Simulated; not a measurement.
# BGe (doublet): wave-function methods side by side at distance Ge1–B2 = 2.379 Å, cc-pVDZ

An exercise on one series of results from a longer session: the logs are not shown, and one member is left open.

Method: cc-pVDZ, core rule «outside noble gas», up to 15 orbitals frozen; program: unnamed code, Gaussian basis.

Plan: UHF; CCSD(T) on ROHF; CCSD(T) on UHF; BCCD(T) on ROHF; CISD; CCSDT(Q) on ROHF; CCSDT(Q) on UHF; CASSCF and MRCISD+Q, 3 electrons in 3 orbitals; CASSCF and NEVPT2, 3 electrons in 3 orbitals; CASSCF and MRCISD+Q, 7 electrons in 8 orbitals; CASSCF and NEVPT2, 7 electrons in 8 orbitals; Full CI; Full CI in the symmetry of the determinant.

22 further runs of the same task are left out: 3 for a known fault of the program, 15 that didn't finish, 4 set aside as unsound or not needed.

### The system

The geometry derives from a PBE0/def2-TZVP stationary point (not a proven minimum). One bond is set to the value named and the two fragments are kept rigid. No spin-orbit coupling is included. The filled d shell of Ge may be among the frozen orbitals whatever the setting's name suggests; the logs give the count.

2 atoms, charge 0, spin multiplicity 2.

Atoms are counted from 1 here; the program's logs count them from 0.

Bond lengths: Ge1–B2 2.379 Å.

Set-up of the first run:

Input file in.yaml:

```yaml
crystal:
  periodic: [false, false, false]
  atoms:
    - {symbol: Ge, position_ang: [0.000000, 0.000000, 0.000000]}
    - {symbol: B, position_ang: [0.000000, 0.000000, 2.379000]}
basis:
  gaussian: {orbitals: cc-pVDZ}
magnetization: {spin_polarized: true, initial_magnetization: 1}
hamiltonian: {xc: hf}
output: {orbitals: {seedname: orbitals}}
```

On the command line:

```sh
$ dft run in.yaml --threads 1 --pin off --events-out ev --progress --plain --max-ram 2393MiB
```

Among the steps run: UHF; CCSD(T) on ROHF; CCSD(T) on UHF; BCCD(T) on ROHF; CISD; CCSDT(Q) on ROHF; CCSDT(Q) on UHF; CASSCF and MRCISD+Q, 3 electrons in 3 orbitals; CASSCF and NEVPT2, 3 electrons in 3 orbitals; CASSCF and MRCISD+Q, 7 electrons in 8 orbitals; CASSCF and NEVPT2, 7 electrons in 8 orbitals; Full CI; Full CI in the symmetry of the determinant.

One table of the session follows, with a row left open; its other results are not shown here.

| method | from FCI (meV) |
| --- | --- |
| CASSCF valence | +2365.5 |
| NEVPT2 valence | +599.7 |
| MRCISD valence | +167.8 |
| MRCISD+Q valence | ? |
| FCI | 0 |

**Question.** Estimate the row for MRCISD+Q valence.

As computed: from FCI (meV): +30.2. In the column «from FCI (meV)» it lies between FCI (0) and MRCISD valence (+167.8).

Not comparable, so not listed: CASSCF and MRCISD+Q, 3 electrons in 3 orbitals (they don't share determinant, frozen orbitals or solution with the rows shown, or repeat one).

Left out of the table: CASSCF pair, NEVPT2 pair (the active space lost an orbital or holds another state than full CI finds).

Caveats from the session: The determinant is far from a pure spin state, so its energy mixes those of several spin states (harmless only where they are near-degenerate, as at dissociation). Left out of the table: ROHF, UHF, RMP2, UMP2, CISD, RCCSD, UCCSD, RCCSD(T), UCCSD(T), BCCD(T), RCCSDT, UCCSDT, RCCSDT(Q), UCCSDT(Q) (another determinant or state than the rows shown). Warnings in the runs' records: passed over end, large orbital response.

Cost: 13 timed runs behind this (inputs of 2 atoms) took 3.1 s to 4.1 min of wall time each (median 12 s), on one thread of Arm Neoverse V2. Among them: BCCD(T)/cc-pVDZ, 12 s; CCSD(T)/cc-pVDZ (2 runs), 12 to 21 s each; CCSDT(Q)/cc-pVDZ (2 runs), 17 to 35 s each. The times give a sense of scale, and aren't a controlled comparison. The hosts were shared, so the times are rough. The program was a development build.
